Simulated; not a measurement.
# TaSeS: further runs on a relaxed guess, part 2 of 3

This session takes a relaxed cell of TaSeS and sets out to compute bands, density of states and charges, tighten the relaxation, compute its phonons and repeat the electronic structure at other levels of theory.

DFT PBE, scalar-relativistic, plane waves, PAW. The steps go on from the part before.

**3. A stricter relaxation, on the response runs' mesh and smearing**

input.yaml

```yaml
crystal:
  lattice:
    - [3.4401589497, 2.887e-07, 0.0]
    - [-1.7200797249, 2.9792648992, 0.0]
    - [0.0, 0.0, 29.785165]
  atoms:
    - { symbol: Ta, position: [0.0, 0.0, 0.282026] }
    - { symbol: Se, position: [0.6666666667, 0.3333333333, 0.338933] }
    - { symbol: S, position: [0.3333333333, 0.6666666667, 0.232151] }
  periodic: [true, true, false]
basis:
  ecutwfc: 420
kpoints:
  mp_grid: { grid: [18, 18, 1] }
hamiltonian:
  xc: pbe
scf:
  occupations: { method: fermi_dirac, width: 0.15 }
output:
  forces: true
  stress: true
  eigenvalues: true
relax:
  adjacent_minimum: "off"
  f_tol: 0.001
  max_steps: 60
  cell: { stress_2d_tol: 0.005 }
```

Started as:

```
$ dft run input.yaml --threads 1 --pin off --max-ram 3072MiB --backend cpu --events-out ev --progress --plain --runs-dir out
```

The log of the run:

```text
Warning: RAYON_NUM_THREADS=1 ignored (pool sized by the plan → 1); use --threads N
band count auto-derived: 23 (N_el = 35.0; filled up to band 18; 22 by the electrons, moments and atoms)
Engine: dft, x86_64-unknown-linux-gnu
Pseudopotentials: kind: paw
Pseudopotential: Ta, paw, valence charge 13, recommended cutoff 420 eV (normal), Ta.paw
Pseudopotential: Se, paw, valence charge 16, recommended cutoff 420 eV (normal), Se.paw
Pseudopotential: S, paw, valence charge 6, recommended cutoff 420 eV (normal), S.paw
Functional definition: PBE
  parameter kappa = 0.804
  parameter beta = 0.06672455060314922
  exchange = pbe_x(kappa = kappa, mu = beta*pi^2/3)
  correlation = pbe_c(beta = beta)
Crystal: 3 atoms, lattice volume = 305.272 Å³
Basis set: ecut = 420 eV, 5943 PW (Γ), exchange–correlation on 48×48×400 points (8 copies of the dense FFT grid, shifted against one another)
Bands: 23, of which v1, the nominal top of the filled ones, is band 18 counted from 1 (17 counted from 0)
Symmetry: 6 space group operations
Space group: P3m1 (ITA 156), of the structure as read, at distance tolerance 6.7e-5 Å
k-points: 37 of 324 (time reversal used)
Non-local potential: Ta, projectors of the file, l = 0: 3, l = 1: 2, l = 2: 2, l = 3: 1
Non-local potential: Se, projectors of the file, l = 0: 2, l = 1: 2, l = 2: 3, l = 3: 1
Non-local potential: S, projectors of the file, l = 0: 2, l = 1: 2, l = 2: 2
PAW form: soft (Blöchl's): semilocal exchange-correlation on the pseudo side does not see the compensation charge
PAW one-centre angular grid: Ta, 590 points (default); XC on 64 Gauss nodes
PAW one-centre angular grid: Se, 590 points (default); XC on 64 Gauss nodes
PAW one-centre angular grid: S, 110 points (default); XC on 64 Gauss nodes
Initial density: superposition of atomic densities (neutral atoms: chi_scale 0, normalization atom), corrected by the library's trained network
Initial wavefunctions: pseudopotential atomic-orbital guess
Functional: x = pbe(κ = 0.804, μ = 0.2195149727645171), c = pbe(β = 0.06672455060314922)
SCF iter   1: F=—  HF=-16306.188807 eV  |F-HF|=—  |Δ(HF+E_count)|=         —  Δρ=1.12e-3  dr2=2.96e-2  ethr=1.77e-3  ⟨swp⟩=11.7  Hψ=6205  notcnv=0
preconditioner: auto → LDOS  [metal: Δε(μ)=0.122 eV  Ē_g=8.908 eV  σ=0.150 eV  W_gap=0.19  n_scr=18 (ndim 8)  ℏωp=8.8 eV  f_vac=0.767  D(μ)=1.50/eV (n_scr^D=8)  β→1.0]
SCF iter   2: F=—  HF=-16306.188535 eV  |F-HF|=—  |Δ(HF+E_count)|=   2.71e-4  Δρ=6.26e-4  dr2=4.87e-3  ethr=8.47e-5  ⟨swp⟩=2.9  Hψ=1979  notcnv=0
SCF iter   3: F=—  HF=-16306.188160 eV  |F-HF|=—  |Δ(HF+E_count)|=   3.75e-4  Δρ=1.80e-4  dr2=4.09e-4  ethr=1.39e-5  ⟨swp⟩=3.3  Hψ=1500  notcnv=0
SCF iter   4: F=—  HF=-16306.188139 eV  |F-HF|=—  |Δ(HF+E_count)|=   2.11e-5  Δρ=3.88e-5  dr2=9.68e-6  ethr=1.17e-6  ⟨swp⟩=3.1  Hψ=1519  notcnv=0
SCF iter   5: F=—  HF=-16306.187991 eV  |F-HF|=—  |Δ(HF+E_count)|=   1.48e-4  Δρ=1.33e-5  dr2=6.36e-7  ethr=2.77e-8  ⟨swp⟩=4.2  Hψ=2074  notcnv=0
SCF iter   6: F=-16306.187992 eV  HF=-16306.187991 eV  |F-HF|=1.90e-7  |Δ(HF+E_count)|=   7.43e-7  Δρ=3.57e-6  dr2=4.29e-8  ethr=2.86e-10  ⟨swp⟩=15.2  Hψ=5673  notcnv=0
SCF 1 converged in 6 iterations: F = -16306.187992 eV  dr2 = 4.29e-8
relax step   1: F+E_penalty+E_count = -16306.18799151 eV  Δ(F+E_penalty+E_count) = +0.000e0 eV  max|allowed force component| = 3.578e-2 eV/Å  Δτ_max = 0.0000 Å  P = +0.103 N/m  Ω = 305.272 Å³  fix = [c, alpha, beta]  reactions: c +0.000 N/m  (6 SCF iters, dr2 threshold 1.00e-7 eV, accepted)
Crystal: 3 atoms, lattice volume = 305.911 Å³
Initial density: handed on by an earlier stage of this run
Initial wavefunctions: those handed on with the density
iter 1 solved again at ethr=2.94e-7 eV; its pass at ethr=3.10e-3 eV (dr2=1.03e-4 eV) is discarded
SCF iter   1: F=—  HF=-16306.188200 eV  |F-HF|=—  |Δ(HF+E_count)|=         —  Δρ=7.96e-5  dr2=9.99e-5  ethr=2.94e-7  ⟨swp⟩=3.9  Hψ=5607  notcnv=0
preconditioner: auto → LDOS  [metal: Δε(μ)=0.123 eV  Ē_g=8.903 eV  σ=0.150 eV  W_gap=0.20  n_scr=18 (ndim 8)  ℏωp=8.8 eV  f_vac=0.768  D(μ)=1.50/eV (n_scr^D=8)  β→1.0]
SCF iter   2: F=—  HF=-16306.188137 eV  |F-HF|=—  |Δ(HF+E_count)|=   6.32e-5  Δρ=4.95e-5  dr2=3.88e-5  ethr=2.85e-7  ⟨swp⟩=2.2  Hψ=1124  notcnv=0
SCF iter   3: F=—  HF=-16306.188036 eV  |F-HF|=—  |Δ(HF+E_count)|=   1.00e-4  Δρ=8.14e-6  dr2=5.67e-7  ethr=1.11e-7  ⟨swp⟩=2.9  Hψ=1171  notcnv=0
SCF iter   4: F=-16306.188037 eV  HF=-16306.188037 eV  |F-HF|=5.98e-8  |Δ(HF+E_count)|=   5.11e-7  Δρ=2.32e-6  dr2=1.44e-8  ethr=2.29e-10  ⟨swp⟩=13.0  Hψ=5550  notcnv=0
SCF 2 converged in 4 iterations: F = -16306.188037 eV  dr2 = 1.44e-8
relax step   2: F+E_penalty+E_count = -16306.18803695 eV  Δ(F+E_penalty+E_count) = -4.544e-5 eV  max|allowed force component| = 2.788e-2 eV/Å  Δτ_max = 0.0021 Å  P = -0.028 N/m  Ω = 305.911 Å³  energy of the carried Pulay correction = -2.026e-5 eV  fix = [c, alpha, beta]  reactions: c -0.000 N/m  (4 SCF iters, dr2 threshold 8.00e-8 eV, accepted)
Crystal: 3 atoms, lattice volume = 305.890 Å³
iter 1 solved again at ethr=2.34e-8 eV; its pass at ethr=3.10e-3 eV (dr2=8.20e-6 eV) is discarded
SCF iter   1: F=—  HF=-16306.188112 eV  |F-HF|=—  |Δ(HF+E_count)|=         —  Δρ=3.31e-5  dr2=8.01e-6  ethr=2.34e-8  ⟨swp⟩=3.1  Hψ=5039  notcnv=0
preconditioner: auto → LDOS  [metal: Δε(μ)=0.122 eV  Ē_g=8.906 eV  σ=0.150 eV  W_gap=0.19  n_scr=18 (ndim 8)  ℏωp=8.8 eV  f_vac=0.768  D(μ)=1.50/eV (n_scr^D=8)  β→1.0]
SCF iter   2: F=—  HF=-16306.188060 eV  |F-HF|=—  |Δ(HF+E_count)|=   5.27e-5  Δρ=1.46e-5  dr2=2.66e-6  ethr=2.29e-8  ⟨swp⟩=3.2  Hψ=1364  notcnv=0
SCF iter   3: F=—  HF=-16306.188060 eV  |F-HF|=—  |Δ(HF+E_count)|=   4.66e-7  Δρ=3.92e-6  dr2=1.17e-7  ethr=7.61e-9  ⟨swp⟩=3.1  Hψ=1501  notcnv=0
SCF iter   4: F=-16306.188060 eV  HF=-16306.188060 eV  |F-HF|=2.10e-8  |Δ(HF+E_count)|=   4.56e-8  Δρ=9.46e-7  dr2=3.80e-9  ethr=1.39e-10  ⟨swp⟩=12.4  Hψ=5181  notcnv=0
SCF 3 converged in 4 iterations: F = -16306.188060 eV  dr2 = 3.80e-9
relax step   3: F+E_penalty+E_count = -16306.18806006 eV  Δ(F+E_penalty+E_count) = -2.311e-5 eV  max|allowed force component| = 4.514e-3 eV/Å  Δτ_max = 0.0013 Å  P = +0.003 N/m  Ω = 305.890 Å³  energy of the carried Pulay correction = -1.959e-5 eV  fix = [c, alpha, beta]  reactions: c +0.000 N/m  (4 SCF iters, dr2 threshold 4.86e-8 eV, accepted)
Crystal: 3 atoms, lattice volume = 305.838 Å³
iter 1 solved again at ethr=1.57e-9 eV; its pass at ethr=3.10e-3 eV (dr2=5.49e-7 eV) is discarded
SCF iter   1: F=—  HF=-16306.188115 eV  |F-HF|=—  |Δ(HF+E_count)|=         —  Δρ=1.14e-5  dr2=5.42e-7  ethr=1.57e-9  ⟨swp⟩=4.7  Hψ=6038  notcnv=0
preconditioner: auto → LDOS  [metal: Δε(μ)=0.122 eV  Ē_g=8.905 eV  σ=0.150 eV  W_gap=0.19  n_scr=18 (ndim 8)  ℏωp=8.8 eV  f_vac=0.768  D(μ)=1.50/eV (n_scr^D=8)  β→1.0]
SCF iter   2: F=—  HF=-16306.188063 eV  |F-HF|=—  |Δ(HF+E_count)|=   5.17e-5  Δρ=2.93e-6  dr2=3.34e-8  ethr=1.55e-9  ⟨swp⟩=2.1  Hψ=1133  notcnv=0
SCF iter   3: F=—  HF=-16306.188063 eV  |F-HF|=—  |Δ(HF+E_count)|=   1.91e-7  Δρ=8.25e-7  dr2=5.35e-9  ethr=9.53e-11  ⟨swp⟩=3.4  Hψ=1642  notcnv=0
SCF iter   4: F=-16306.188063 eV  HF=-16306.188063 eV  |F-HF|=1.75e-9  |Δ(HF+E_count)|=   9.68e-9  Δρ=2.59e-7  dr2=4.01e-10  ethr=3.64e-12  ⟨swp⟩=9.9  Hψ=4730  notcnv=0
SCF 4 converged in 4 iterations: F = -16306.188063 eV  dr2 = 4.01e-10
relax step   4: F+E_penalty+E_count = -16306.18806309 eV  Δ(F+E_penalty+E_count) = -3.028e-6 eV  max|allowed force component| = 1.841e-3 eV/Å  Δτ_max = 0.0005 Å  P = -0.001 N/m  Ω = 305.838 Å³  energy of the carried Pulay correction = -1.795e-5 eV  fix = [c, alpha, beta]  reactions: c -0.000 N/m  (4 SCF iters, dr2 threshold 1.27e-9 eV, accepted)
Crystal: 3 atoms, lattice volume = 305.849 Å³
iter 1 solved again at ethr=1.41e-10 eV; its pass at ethr=3.10e-3 eV (dr2=4.94e-8 eV) is discarded
SCF iter   1: F=—  HF=-16306.188114 eV  |F-HF|=—  |Δ(HF+E_count)|=         —  Δρ=2.87e-6  dr2=5.06e-8  ethr=1.41e-10  ⟨swp⟩=4.4  Hψ=5603  notcnv=0
SCF iter   2: F=—  HF=-16306.188063 eV  |F-HF|=—  |Δ(HF+E_count)|=   5.15e-5  Δρ=1.25e-6  dr2=8.27e-9  ethr=1.41e-10  ⟨swp⟩=2.2  Hψ=1229  notcnv=0
SCF iter   3: F=—  HF=-16306.188063 eV  |F-HF|=—  |Δ(HF+E_count)|=   2.64e-8  Δρ=3.66e-7  dr2=6.83e-10  ethr=2.36e-11  ⟨swp⟩=3.0  Hψ=1428  notcnv=0
SCF iter   4: F=-16306.188063 eV  HF=-16306.188063 eV  |F-HF|=1.21e-9  |Δ(HF+E_count)|=   3.91e-9  Δρ=8.74e-8  dr2=3.27e-11  ethr=1.00e-12  ⟨swp⟩=8.3  Hψ=4375  notcnv=0
SCF 5 converged in 4 iterations: F = -16306.188063 eV  dr2 = 3.27e-11
relax step   5: F+E_penalty+E_count = -16306.18806289 eV  Δ(F+E_penalty+E_count) = +2.042e-7 eV  max|allowed force component| = 3.792e-5 eV/Å  Δτ_max = 0.0001 Å  P = -0.000 N/m  Ω = 305.849 Å³  energy of the carried Pulay correction = -1.831e-5 eV  fix = [c, alpha, beta]  reactions: c -0.000 N/m  (4 SCF iters, dr2 threshold 2.12e-10 eV, accepted)
Initial wavefunctions: pseudopotential atomic-orbital guess (no wavefunctions were taken with the density)
iter 1 solved again at ethr=1.56e-7 eV; its pass at ethr=3.10e-3 eV (dr2=5.45e-5 eV) is discarded
SCF iter   1: F=—  HF=-16306.186861 eV  |F-HF|=—  |Δ(HF+E_count)|=         —  Δρ=5.51e-5  dr2=1.93e-7  ethr=1.56e-7  ⟨swp⟩=6.0  Hψ=9646  notcnv=0
preconditioner: auto → LDOS  [metal: Δε(μ)=0.122 eV  Ē_g=8.902 eV  σ=0.150 eV  W_gap=0.19  n_scr=18 (ndim 8)  ℏωp=8.8 eV  f_vac=0.768  D(μ)=1.50/eV (n_scr^D=8)  β→1.0]
SCF iter   2: F=—  HF=-16306.188082 eV  |F-HF|=—  |Δ(HF+E_count)|=   1.22e-3  Δρ=8.92e-7  dr2=3.57e-9  ethr=5.53e-10  ⟨swp⟩=4.5  Hψ=2499  notcnv=0
SCF iter   3: F=—  HF=-16306.188082 eV  |F-HF|=—  |Δ(HF+E_count)|=   1.65e-8  Δρ=5.80e-7  dr2=1.99e-9  ethr=1.02e-11  ⟨swp⟩=3.7  Hψ=2068  notcnv=0
SCF iter   4: F=—  HF=-16306.188082 eV  |F-HF|=—  |Δ(HF+E_count)|=   1.50e-8  Δρ=1.76e-7  dr2=2.16e-10  ethr=5.68e-12  ⟨swp⟩=2.6  Hψ=1585  notcnv=0
SCF iter   5: F=—  HF=-16306.188082 eV  |F-HF|=—  |Δ(HF+E_count)|=   2.79e-8  Δρ=6.75e-8  dr2=2.43e-11  ethr=6.17e-13 (applied; sched 1.00e-12)  ⟨swp⟩=3.3  Hψ=1757  notcnv=0
SCF iter   6: F=—  HF=-16306.188082 eV  |F-HF|=—  |Δ(HF+E_count)|=   5.83e-9  Δρ=9.45e-9  dr2=5.06e-13  ethr=6.93e-14 (applied; sched 1.00e-12)  ⟨swp⟩=3.2  Hψ=1885  notcnv=0
SCF iter   7: F=-16306.188082 eV  HF=-16306.188082 eV  |F-HF|=1.82e-11  |Δ(HF+E_count)|=  5.78e-10  Δρ=3.18e-9  dr2=7.34e-14  ethr=1.00e-12  ⟨swp⟩=12.7  Hψ=5164  notcnv=0
SCF 6 converged in 7 iterations: F = -16306.188082 eV  dr2 = 7.34e-14
relax step   6: F+E_penalty+E_count = -16306.18808222 eV  Δ(F+E_penalty+E_count) = -1.934e-5 eV  max|allowed force component| = 4.152e-5 eV/Å  Δτ_max = 0.0000 Å  P = -0.000 N/m  Ω = 305.849 Å³  fix = [c, alpha, beta]  reactions: c -0.000 N/m  stress off target by 7.24e-5 N/m on what of the cell is left free  SCF on the basis re-selected at this cell (its energy is not comparable with the rows above)  (7 SCF iters)
basis re-selected at this cell: Δ(F+E_penalty+E_count) = -1.934e-5 eV, ΔP = +0.000 N/m vs the last step (what re-selecting the basis moved, of the pressure what is left beyond the Pulay correction that the steps carried, after the strain that the cell walked since its last selection, with what the two solves' SCF thresholds leave and, on support functions, any second-order correction that the steps lacked; it is no measure of the basis error at this ecutwfc). This SCF's stress stands 7.24e-5 N/m from its target on what of the cell is left free (relax.cell.stress_2d_tol is 5.00e-3 N/m) and its largest allowed force component is 4.15e-5 eV/Å (relax.f_tol is 1.00e-3 eV/Å): within both
SCF converged after 7 iterations
Free energy (F): -16306.188082 eV
Harris-Foulkes:  -16306.188082 eV  (|F-HF|=1.82e-11)
Internal energy: -16306.079599 eV  (E = F + TS)
E sigma→0 (E₀):  -16306.133841 eV
Entropy (-TS):   -0.108483 eV (-36.161 meV/atom)
Fermi energy:    -4.865503 eV
--- Per-component energies (eV) ---
  E_band       = -1096.346278
  E_kinetic    = 590.435486
  E_local      = -67587.712855  (includes V_loc(G=0)·N_el)
  E_nonlocal   = -553.348057
  E_hartree    = 33371.289445
  E_xc         = -419.760437
  E_vxc        = -389.590791  (∫ρ·V_xc dr)
  E_paw        = -10907.953698  (= ΣΔE_a)
  E_vpaw       = 101.291452  (= ΣTr[D̂ρ^β])
  E_aug_tail   = -0.000424  (compensation charges beyond the density's cutoff)
  E_ewald      = 29200.970940
  E_smearing   = -0.108483  (= −TS)
  E_closure    = 0.000000  (closes the sum)
  Σ components = -16306.188082   (vs F -16306.188082, Δ=0.00e0)
--- Forces (eV/Å), atoms counted from 1 ---
  atom   1  Ta    -0.00000000    -0.00000000    -0.00001535
  atom   2  Se    -0.00000000     0.00000000    -0.00002553
  atom   3  S      0.00000000     0.00000000     0.00004184
  max |Σ_I F_I| component: 9.69e-7 eV/Å
--- 2D stress c σ (N/m, compression-positive) ---
       -0.000072       0.000000      -0.000000
       -0.000000      -0.000072       0.000000
       -0.000000       0.000000      -0.000000
  P = ½ c Tr σ = -0.0001 N/m
--- Band table (eV; the first three rows and the last of 37) ---
  k-point 0: bands = ["-73.7094", "-52.6505", "-52.6505", "-52.6357", "-52.6357", "-52.6269", "-40.1547", "-40.1547", "-40.1456", "-19.4786", "-18.2086", "-10.8973", "-8.4591", "-8.4591", "-7.4233", "-5.2139", "-5.2139", "-4.7187", "-4.7187", "-4.4916", "-0.9285", "-0.9151", "-0.9151"]
  k-point 1: bands = ["-73.7091", "-52.6505", "-52.6505", "-52.6358", "-52.6357", "-52.6269", "-40.1612", "-40.1562", "-40.1443", "-19.4367", "-18.1996", "-10.8455", "-8.6298", "-8.4397", "-7.2824", "-5.7111", "-5.4863", "-4.6542", "-4.4387", "-4.2833", "-1.1437 (-1.1437°)", "-0.9370", "-0.8054"]
  k-point 2: bands = ["-73.7084", "-52.6505", "-52.6503", "-52.6358", "-52.6358", "-52.6268", "-40.1800", "-40.1605", "-40.1406", "-19.3139", "-18.1735", "-10.6944", "-8.9656", "-8.3890", "-7.0611", "-6.5171", "-5.8732", "-4.7486", "-4.0320", "-3.9592", "-1.5142 (-1.5142°)", "-0.9784", "-0.5321"]
  k-point 36: bands = ["-73.6999", "-52.6494", "-52.6490", "-52.6364", "-52.6361", "-52.6256", "-40.3042", "-40.3005", "-40.0976", "-17.6915", "-17.6420", "-10.1403", "-9.9847", "-9.7788", "-8.3511", "-8.2695", "-8.2471", "-3.5482", "-3.3721", "-3.3306", "-0.7822", "-0.6265", "1.0326"]
  ° read free of the cell's end (the report's vacuum.weakly_bound_levels)
--- Relaxed structure (5 steps of the walk, 5 accepted, 1 SCFs on fresh bases) ---
  F+E_penalty+E_count = -16306.18808222 eV   max|allowed force component| = 4.152e-5 eV/Å   (the final SCF, on the basis selected at the relaxed cell)
  cell:  # Å, volume = 305.8495 Å³
    - [3.4434085728572112, 2.8898916056514183e-7, -1.2067633625562342e-82]
    - [-1.72170453670056, 2.9820791552088832, 2.413526725538131e-82]
    - [-1.0448253008012163e-81, 1.8096901556975652e-81, 29.785165]
  atoms:
    - { symbol: Ta, position: [-2.482894591045035e-27, -1.2810492561022175e-20, 0.281986018841557] }
    - { symbol: Se, position: [0.6666666666666665, 0.3333333333333333, 0.3389118782776377] }
    - { symbol: S, position: [0.33333333333333326, 0.6666666666666666, 0.23221210288080538] }
```

Run time: 3.1 min. Hardware: 1 thread of Intel Xeon Platinum 8259CL at 2.50GHz (Skylake/Cascade Lake), shared host; peak memory 0.67 GiB.

Relaxation path:

```
step  energy from step 1 (eV/cell)  largest force component (eV/Å)  area (Å²)
   1                        0.0000                          0.0358     10.249
   2                        0.0000                          0.0279     10.271
   3                       -0.0001                          0.0045     10.270
   4                       -0.0001                          0.0018     10.268
   5                       -0.0001                          0.0000     10.269
   6                       -0.0001                          0.0000     10.269
```

Step 1 is the start. The plane-wave basis is chosen anew at step 6, where the geometry repeats and the energy can jump.

```csv
,before,after
a (Å),3.440,3.443
b (Å),3.440,3.443
γ (°),120.0,120.0
area (Å²/atom),3.42,3.42
thickness between outermost nuclei (Å),3.18,3.18
shortest distance (Å),2.480,2.480
layer group,p3m1 (No. 69),p3m1 (No. 69)
```

(Continued in part 3 of 3.)
